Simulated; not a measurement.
# TaF5 (tantalum pentafluoride): CCSD(T)/def2-SVP (core potential)

What is the vertical ionisation energy of TaF5 (tantalum pentafluoride) at CCSD(T)/def2-SVP (core potential)? 

The results are computed with an electronic-structure code.

2 further runs of the same task are left out: 2 that didn't finish.

## (1) The system as given

TaF5 has 6 atoms, charge 0, and is taken as a singlet. As SMILES, `F[Ta](F)(F)(F)F`. Geometry: relaxed at PBE0-D4/def2-TZVP.

Bond lengths: F1–Ta2 1.876 Å, Ta2–F3 1.846 Å, Ta2–F4 1.846 Å, Ta2–F5 1.876 Å, Ta2–F6 1.846 Å. Angles: F1–Ta2–F3 90.0°, F1–Ta2–F4 90.0°, F1–Ta2–F5 180.0°, F1–Ta2–F6 90.0°, F3–Ta2–F4 120.0°, F3–Ta2–F5 90.0°, F3–Ta2–F6 120.0°, F4–Ta2–F5 90.0°, F4–Ta2–F6 120.0°, F5–Ta2–F6 90.0°.

## (2) A single-point energy at CCSD(T)/def2-SVP (core potential)

Input file job.yaml:

```yaml
crystal:
  periodic: [false, false, false]
  atoms:
    - symbol: F
      position_ang: [-1.030170, -1.289830, 0.890600]
    - symbol: Ta
      position_ang: [0.000080, -0.000050, 0.000020]
    - symbol: F
      position_ang: [1.542230, -0.861760, 0.535750]
    - symbol: F
      position_ang: [-0.806180, -0.458120, -1.596180]
    - symbol: F
      position_ang: [1.030090, 1.290020, -0.890420]
    - symbol: F
      position_ang: [-0.736030, 1.319740, 1.060250]
basis:
  gaussian: {orbitals: def2-SVP}
correlation: {method: ccsd_t, frozen_orbitals: {F: 1, Ta: 0}}
scf: {omitted_lower_state_checks: [cluster_reference, increment]}
accuracy: high
```

The run is started by

```bash
$ dft run job.yaml --threads 1 --pin off --max-ram 3480MiB --events-out events.jsonl --progress --plain --runs-dir runs
```

The log of the run:

```text
Warning: RAYON_NUM_THREADS=1 ignored (pool sized by the plan → 1); use --threads N
Functional definition: HF
  name "HF"
  exchange = exact_x
  correlation = 0
these checks for a lower state are left out or cut short: cluster_reference, increment
2159 factors; integrals over basis functions are off by at most 1.5e-8 eV
mean field evaluation 1: about -15053.8509 eV, gradient 6.5e1 eV
mean field evaluation 2: about -15053.9844 eV, gradient 6.5e1 eV
mean field evaluation 4: about -15061.4152 eV, gradient 1.9e0 eV
mean field evaluation 8: about -15061.4601 eV, gradient 2.6e-1 eV
mean field evaluation 16: about -15061.4603 eV, gradient 1.7e-8 eV
mean field -15061.46031868 eV, -553.4984576869 hartree, gradient 2.5e-8 eV, S^2 0.000000; 0 other end points of the search recorded, 0 dependent functions left out
5 core orbitals not correlated: weight in the atoms' cores, before any rotation towards them, 1.000 or more for the frozen orbitals, at most 0.000 for the correlated occupied ones
reference -15061.46031868 eV, -553.4984576869 hartree; 24, 24 occupied and 73, 73 virtual orbitals, 2159 factors
second order -33.35800193 eV of doubles, -0.00000000 eV of singles
cycle   1  -31.76964331 eV  change     1.6e0 eV  update   2.1e-1
cycle   2  -32.76214255 eV  change   -9.9e-1 eV  update   9.3e-2
cycle   3  -32.96006235 eV  change   -2.0e-1 eV  update   3.1e-2
cycle   4  -32.95394041 eV  change    6.1e-3 eV  update   7.5e-3
cycle   5  -32.93855682 eV  change    1.5e-2 eV  update   2.1e-3
cycle   6  -32.93868028 eV  change   -1.2e-4 eV  update   7.4e-4
cycle   7  -32.93907852 eV  change   -4.0e-4 eV  update   3.1e-4
cycle   8  -32.93891759 eV  change    1.6e-4 eV  update   8.7e-5
cycle   9  -32.93890778 eV  change    9.8e-6 eV  update   4.5e-5
cycle  10  -32.93897797 eV  change   -7.0e-5 eV  update   1.4e-5
cycle  11  -32.93895679 eV  change    2.1e-5 eV  update   6.4e-6
cycle  12  -32.93895358 eV  change    3.2e-6 eV  update   1.9e-6
cycle  13  -32.93895639 eV  change   -2.8e-6 eV  update   7.9e-7
cycle  14  -32.93895499 eV  change    1.4e-6 eV  update   2.5e-7
cycle  15  -32.93895555 eV  change   -5.6e-7 eV  update   1.2e-7
cycle  16  -32.93895558 eV  change   -3.7e-8 eV  update   4.2e-8
cycle  17  -32.93895542 eV  change    1.6e-7 eV  update   1.2e-7
cycle  18  -32.93895549 eV  change   -6.5e-8 eV  update   3.1e-8
cycle  19  -32.93895548 eV  change    9.9e-9 eV  update   1.1e-8
cycle  20  -32.93895548 eV  change  -5.4e-10 eV  update   5.7e-9
perturbative correction -0.84126255 eV, -0.0309158284 hartree
Total energy: -15095.24053670 eV, -554.7398578023 hartree
Checks for a lower state left out: cluster_reference, increment
```

Run time: 23 s. Hardware: 1 thread of Intel Xeon 6975P-C (Granite Rapids), shared host; peak memory 0.73 GiB.

## (3) The doublet cation at the same level

Input file in.yaml:

```yaml
crystal:
  periodic: [false, false, false]
  atoms:
    - {symbol: F, position_ang: [-1.030170, -1.289830, 0.890600]}
    - {symbol: Ta, position_ang: [0.000080, -0.000050, 0.000020]}
    - {symbol: F, position_ang: [1.542230, -0.861760, 0.535750]}
    - {symbol: F, position_ang: [-0.806180, -0.458120, -1.596180]}
    - {symbol: F, position_ang: [1.030090, 1.290020, -0.890420]}
    - {symbol: F, position_ang: [-0.736030, 1.319740, 1.060250]}
basis:
  gaussian: {orbitals: def2-SVP}
scf: {omitted_lower_state_checks: [cluster_reference, increment]}
accuracy: high
total_charge: 1
magnetization: {spin_polarized: true, initial_magnetization: 1}
correlation: {method: ccsd_t, frozen_orbitals: {F: 1, Ta: 0}}
```

The run is started by

```bash
$ dft run in.yaml --threads 1 --pin off --max-ram 3480MiB --events-out events.jsonl --progress --plain --runs-dir runs
```

The log of the run:

```text
Warning: RAYON_NUM_THREADS=1 ignored (pool sized by the plan → 1); use --threads N
[... 27 lines left out ...]
5 core orbitals not correlated: weight in the atoms' cores, before any rotation towards them, 1.000 or more for the frozen orbitals, at most 0.000 for the correlated occupied ones
[... 102 lines left out ...]
Total energy: -15080.07071958 eV, -554.1823773055 hartree
Checks for a lower state left out: cluster_reference, increment
```

It took 12 min on 1 thread of Intel Xeon 6975P-C (Granite Rapids), shared host; peak memory 2.3 GiB.

## (4) What came out

At CCSD(T)/def2-SVP (core potential), 5 core orbitals frozen:

| quantity | value |
| --- | --- |
| singlet TaF5: total energy | -554.73986 Eh |
| singlet TaF5: correlation energy (5 core orbitals frozen) | -1241.4 mEh |
| singlet TaF5: (T) correction | -30.92 mEh |
| singlet TaF5: T1 diagnostic | 0.019 |
| doublet cation: total energy | -554.18238 Eh |
| doublet cation: correlation energy (5 core orbitals frozen) | -1216.7 mEh |
| doublet cation: (T) correction | -37.36 mEh |
| doublet cation: ⟨S²⟩ of the reference determinant | 0.754 |
| doublet cation: T1 diagnostic | 0.038 |
| vertical ionisation energy (to the doublet cation) | 15.170 eV |

**Reading.** Removing an electron at fixed nuclei costs 15.17 eV (350 kcal/mol). The triples (singlet TaF5) make up 2.5 % of the correlation energy. The triples (doublet cation) make up 3.1 % of the correlation energy.
